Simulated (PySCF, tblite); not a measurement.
# NOF: bond homolysis, part 2 of 2

tblite 0.8.0 and PySCF 2.14.0. Atoms count from 0. Earlier steps stand in the parts before.

### Step 14. Single point (NO radical): PBE-D3(BJ)/cc-pVTZ

Geometry: PBE0-D3(BJ)/def2-SVP.

The job: settings as JSON, then the geometry in Å.

```
{"job": {"kind": "sp", "xc": "PBE", "basis": "cc-pVTZ", "d3": "d3bj", "grid": 2, "scf": {"guess": "huckel"}}, "charge": 0, "multiplicity": 2}
O     -0.982066    -0.261181    -0.010685
N     -0.129132     0.497829    -0.044056
```

What it wrote:

```text
final grid: 22200 points
cycle   1  E = -127.7321944530  dE =  1.520e+00  |g| = 2.351e+00  |ddm| = 3.540e+00
cycle   2  E = -122.4833965947  dE =  5.249e+00  |g| = 3.594e+00  |ddm| = 2.048e+01
cycle   3  E = -129.7752129862  dE = -7.292e+00  |g| = 3.058e-01  |ddm| = 1.989e+01
cycle   4  E = -129.7995957721  dE = -2.438e-02  |g| = 1.582e-01  |ddm| = 7.675e-01
cycle   5  E = -129.8085858164  dE = -8.990e-03  |g| = 2.623e-02  |ddm| = 3.017e-01
cycle   6  E = -129.8088313885  dE = -2.456e-04  |g| = 3.459e-03  |ddm| = 3.582e-02
cycle   7  E = -129.8088369342  dE = -5.546e-06  |g| = 8.884e-04  |ddm| = 6.191e-03
cycle   8  E = -129.8088372074  dE = -2.732e-07  |g| = 7.568e-04  |ddm| = 2.078e-03
cycle   9  E = -129.8088374181  dE = -2.107e-07  |g| = 2.305e-04  |ddm| = 5.812e-04
cycle  10  E = -129.8088374424  dE = -2.425e-08  |g| = 1.668e-05  |ddm| = 3.172e-04
cycle  11  E = -129.8088374426  dE = -2.930e-10  |g| = 3.977e-06  |ddm| = 4.689e-05
converged SCF energy = -129.8088374426
```

It took 0.87 s on 1 thread of Arm Neoverse V1, shared host.

### Step 15. Single point (F radical): PBE-D3(BJ)/cc-pVTZ

Geometry: atom.

The job: settings as JSON, then the geometry in Å.

```
{"job": {"kind": "sp", "xc": "PBE", "basis": "cc-pVTZ", "d3": "d3bj", "grid": 2, "scf": {"guess": "huckel"}}, "charge": 0, "multiplicity": 2}
F      0.000000     0.000000     0.000000
```

What it wrote:

```text
final grid: 11608 points
cycle   1  E = -99.6591553043  dE = -8.069e-03  |g| = 9.658e-02  |ddm| = 3.530e-01
cycle   2  E = -99.6581920979  dE =  9.632e-04  |g| = 1.114e-01  |ddm| = 2.163e-01
cycle   3  E = -99.6613549780  dE = -3.163e-03  |g| = 3.045e-03  |ddm| = 1.187e-01
cycle   4  E = -99.6613577104  dE = -2.732e-06  |g| = 3.000e-04  |ddm| = 3.761e-03
cycle   5  E = -99.6613577391  dE = -2.875e-08  |g| = 1.408e-05  |ddm| = 3.940e-04
cycle   6  E = -99.6613577392  dE = -9.260e-11  |g| = 7.173e-07  |ddm| = 2.929e-05
converged SCF energy = -99.6613577392
```

Wall time 0.16 s (1 thread of Arm Neoverse V1, shared host).

### Step 16. Bond homolysis: PBE-D3(BJ)/cc-pVTZ

This step combines the energies above: geometries from PBE0-D3(BJ)/def2-SVP, zero-point and thermal terms from PBE0-D3(BJ)/def2-SVP.

The job: settings as JSON, then the geometry in Å.

```
{"job": {"kind": "bd", "cap": 8, "geom": {"xc": "PBE0", "basis": "def2-SVP", "d3": "d3bj", "grid": 1}, "hess": 1, "level": {"xc": "PBE", "basis": "cc-pVTZ", "d3": "d3bj", "scf": {"guess": "huckel"}}}, "charge": 0, "multiplicity": 1}
O     -0.996213    -0.244808    -0.002090
N     -0.120499     0.478920    -0.024354
F      1.139674    -0.239187     0.001337
```

Output (the driver's rows laid out field by field):

```text
homolysis bond by bond, PBE-D3(BJ)/cc-pVTZ // PBE0-D3(BJ)/def2-SVP

row 1
  atoms                   1 2
  elements                N F
  length                  1.4506
  fragments               formula NO, charge 0, multiplicity 2, smiles [N]=O, kept yes, pieces 1, point_group Cinfv, largest_spin N 0.668; formula F, charge 0, multiplicity 2, smiles [F], kept yes, pieces 1
  electronic              320.88
  zero_kelvin             312.79
  enthalpy                317.15
  free_energy             279.94
```

It took 2.8 s on 1 thread of Arm Neoverse V1, shared host.

Dissociation energies (kJ/mol, gas phase, 298 K for the thermal columns):

| bond | fragments | electronic | enthalpy | free energy |
| --- | --- | --- | --- | --- |
| N1–F2 | [N]=O + [F] | 320.9 | 317.1 | 279.9 |

### Step 17. Single point (NOF): OPBE/def2-TZVP

Geometry: PBE0-D3(BJ)/def2-SVP.

The job: settings as JSON, then the geometry in Å.

```
{"job": {"kind": "sp", "xc": "OPBE", "basis": "def2-TZVP", "grid": 2}, "charge": 0, "multiplicity": 1}
O     -0.996213    -0.244808    -0.002090
N     -0.120499     0.478920    -0.024354
F      1.139674    -0.239187     0.001337
```

What it wrote:

```text
coarse grid: 3240 points
cycle   1  E = -229.5695336517  dE =  5.276e-01  |g| = 9.027e-01  |ddm| = 1.633e+00
cycle   2  E = -228.4495922608  dE =  1.120e+00  |g| = 2.700e+00  |ddm| = 1.493e+00
cycle   3  E = -229.6122113098  dE = -1.163e+00  |g| = 7.223e-01  |ddm| = 1.288e+00
cycle   4  E = -229.6981935545  dE = -8.598e-02  |g| = 2.740e-01  |ddm| = 4.975e-01
cycle   5  E = -229.7105955097  dE = -1.240e-02  |g| = 4.441e-02  |ddm| = 1.328e-01
cycle   6  E = -229.7110233656  dE = -4.279e-04  |g| = 6.477e-03  |ddm| = 3.592e-02
cycle   7  E = -229.7110300052  dE = -6.640e-06  |g| = 1.817e-03  |ddm| = 5.456e-03
final grid: 33808 points
cycle   8  E = -229.7150967533  dE =  2.861e-04  |g| = 5.001e-02  |ddm| = 4.532e-02
cycle   9  E = -229.7092028686  dE =  5.894e-03  |g| = 1.864e-01  |ddm| = 1.168e-01
cycle  10  E = -229.7155112796  dE = -6.308e-03  |g| = 6.261e-03  |ddm| = 9.683e-02
cycle  11  E = -229.7155169384  dE = -5.659e-06  |g| = 3.326e-03  |ddm| = 3.296e-03
cycle  12  E = -229.7155189027  dE = -1.964e-06  |g| = 3.338e-04  |ddm| = 1.877e-03
cycle  13  E = -229.7155189259  dE = -2.324e-08  |g| = 8.375e-05  |ddm| = 2.938e-04
cycle  14  E = -229.7155189273  dE = -1.405e-09  |g| = 9.743e-06  |ddm| = 7.048e-05
converged SCF energy = -229.7155189273
```

Run time: 1.7 s. Hardware: 1 thread of Arm Neoverse V1, shared host.

### Step 18. Single point (NO radical): OPBE/def2-TZVP

Geometry: PBE0-D3(BJ)/def2-SVP.

The job: settings as JSON, then the geometry in Å.

```
{"job": {"kind": "sp", "xc": "OPBE", "basis": "def2-TZVP", "grid": 2}, "charge": 0, "multiplicity": 2}
O     -0.982066    -0.261181    -0.010685
N     -0.129132     0.497829    -0.044056
```

What it wrote:

```text
coarse grid: 2152 points
cycle   1  E = -129.8488692678  dE =  2.888e-01  |g| = 3.331e-01  |ddm| = 1.032e+00
cycle   2  E = -129.4690728413  dE =  3.798e-01  |g| = 1.065e+00  |ddm| = 5.232e-01
cycle   3  E = -129.8865290116  dE = -4.175e-01  |g| = 4.740e-02  |ddm| = 4.302e-01
cycle   4  E = -129.8874282660  dE = -8.993e-04  |g| = 8.321e-03  |ddm| = 4.792e-02
cycle   5  E = -129.8874546767  dE = -2.641e-05  |g| = 1.273e-03  |ddm| = 7.884e-03
cycle   6  E = -129.8874553116  dE = -6.350e-07  |g| = 6.088e-04  |ddm| = 1.445e-03
final grid: 22200 points
cycle   7  E = -129.8868228590  dE =  5.422e-05  |g| = 1.970e-02  |ddm| = 2.266e-02
cycle   8  E = -129.8854931158  dE =  1.330e-03  |g| = 6.390e-02  |ddm| = 3.181e-02
cycle   9  E = -129.8869532564  dE = -1.460e-03  |g| = 1.948e-03  |ddm| = 2.565e-02
cycle  10  E = -129.8869549043  dE = -1.648e-06  |g| = 3.811e-04  |ddm| = 1.613e-03
cycle  11  E = -129.8869550193  dE = -1.150e-07  |g| = 1.361e-04  |ddm| = 4.308e-04
cycle  12  E = -129.8869550425  dE = -2.316e-08  |g| = 3.205e-05  |ddm| = 2.105e-04
cycle  13  E = -129.8869550439  dE = -1.410e-09  |g| = 9.563e-06  |ddm| = 5.711e-05
converged SCF energy = -129.8869550439
```

Wall time 0.83 s (1 thread of Arm Neoverse V1, shared host).

### Step 19. Single point (F radical): OPBE/def2-TZVP

Geometry: atom.

The job: settings as JSON, then the geometry in Å.

```
{"job": {"kind": "sp", "xc": "OPBE", "basis": "def2-TZVP", "grid": 2}, "charge": 0, "multiplicity": 2}
F      0.000000     0.000000     0.000000
```

What it wrote:

```text
coarse grid: 1088 points
cycle   1  E = -99.7029466306  dE = -2.994e-02  |g| = 1.310e-01  |ddm| = 4.839e-01
cycle   2  E = -99.7068280694  dE = -3.881e-03  |g| = 5.153e-02  |ddm| = 7.466e-02
cycle   3  E = -99.7071844181  dE = -3.563e-04  |g| = 3.915e-02  |ddm| = 3.936e-02
cycle   4  E = -99.7076121910  dE = -4.278e-04  |g| = 1.293e-03  |ddm| = 1.697e-02
cycle   5  E = -99.7076130631  dE = -8.722e-07  |g| = 2.195e-04  |ddm| = 9.744e-04
final grid: 11608 points
cycle   6  E = -99.7122180146  dE = -2.554e-05  |g| = 8.670e-03  |ddm| = 6.791e-03
cycle   7  E = -99.7122115828  dE =  6.432e-06  |g| = 9.620e-03  |ddm| = 7.601e-03
cycle   8  E = -99.7122372800  dE = -2.570e-05  |g| = 2.206e-04  |ddm| = 4.238e-03
cycle   9  E = -99.7122372958  dE = -1.574e-08  |g| = 2.024e-05  |ddm| = 1.176e-04
cycle  10  E = -99.7122372960  dE = -2.214e-10  |g| = 4.106e-06  |ddm| = 2.174e-05
converged SCF energy = -99.7122372960
```

It took 0.16 s on 1 thread of Arm Neoverse V1, shared host.

### Step 20. Bond homolysis: OPBE/def2-TZVP

This step combines the energies above: geometries from PBE0-D3(BJ)/def2-SVP, zero-point and thermal terms from PBE0-D3(BJ)/def2-SVP.

The job: settings as JSON, then the geometry in Å.

```
{"job": {"kind": "bd", "cap": 8, "geom": {"xc": "PBE0", "basis": "def2-SVP", "d3": "d3bj", "grid": 1}, "hess": 1, "level": {"xc": "OPBE", "basis": "def2-TZVP"}}, "charge": 0, "multiplicity": 1}
O     -0.996213    -0.244808    -0.002090
N     -0.120499     0.478920    -0.024354
F      1.139674    -0.239187     0.001337
```

Output (the driver's rows laid out field by field):

```text
homolysis bond by bond, OPBE/def2-TZVP // PBE0-D3(BJ)/def2-SVP

row 1
  atoms                   1 2
  elements                N F
  length                  1.4506
  fragments               formula NO, charge 0, multiplicity 2, smiles [N]=O, kept yes, pieces 1, point_group Cinfv, largest_spin N 0.678; formula F, charge 0, multiplicity 2, smiles [F], kept yes, pieces 1
  electronic              305.42
  zero_kelvin             297.32
  enthalpy                301.68
  free_energy             264.47
```

It took 2.8 s on 1 thread of Arm Neoverse V1, shared host.

Dissociation energies (kJ/mol, gas phase, 298 K for the thermal columns):

| bond | fragments | electronic | enthalpy | free energy |
| --- | --- | --- | --- | --- |
| N1–F2 | [N]=O + [F] | 305.4 | 301.7 | 264.5 |

### Step 21. Results

The summary covers parts 1 to 2.

```
                                      quantity                    value
     strongest single infrared mode (GFN2-xTB)    1848 cm⁻¹, 305 km/mol
                  zero-point energy (GFN2-xTB)             4.5 kcal/mol
                                   point group                       Cs
          rotational constants (main isotopes)  99.23, 12.47, 11.08 GHz
  bond enthalpy (ΔH), N1–F2 (M06-2X/def2-TZVP)             240.8 kJ/mol
bond enthalpy (ΔH), N1–F2 (PBE-D3(BJ)/cc-pVTZ)             317.1 kJ/mol
    bond enthalpy (ΔH), N1–F2 (OPBE/def2-TZVP)             301.7 kJ/mol
```

All 3 modes are real, so the xTB geometry is a minimum. The strongest single mode, at 1848 cm⁻¹, moves mainly N1 and O0. GFN2-xTB is a fitted tight-binding method: band positions and strengths are rough. Its intensities can rank the bands wrongly. Over 4 steps the energy fell by 0.016 eV; of the close pairs, N1–F2 changed most, 1.492 to 1.451 Å (PBE0/def2-SVP). The bond enthalpy (ΔH) at N1–F2 is 240.8 kJ/mol at M06-2X/def2-TZVP; zero-point and thermal terms move it by -3.8 kJ/mol from the electronic value.
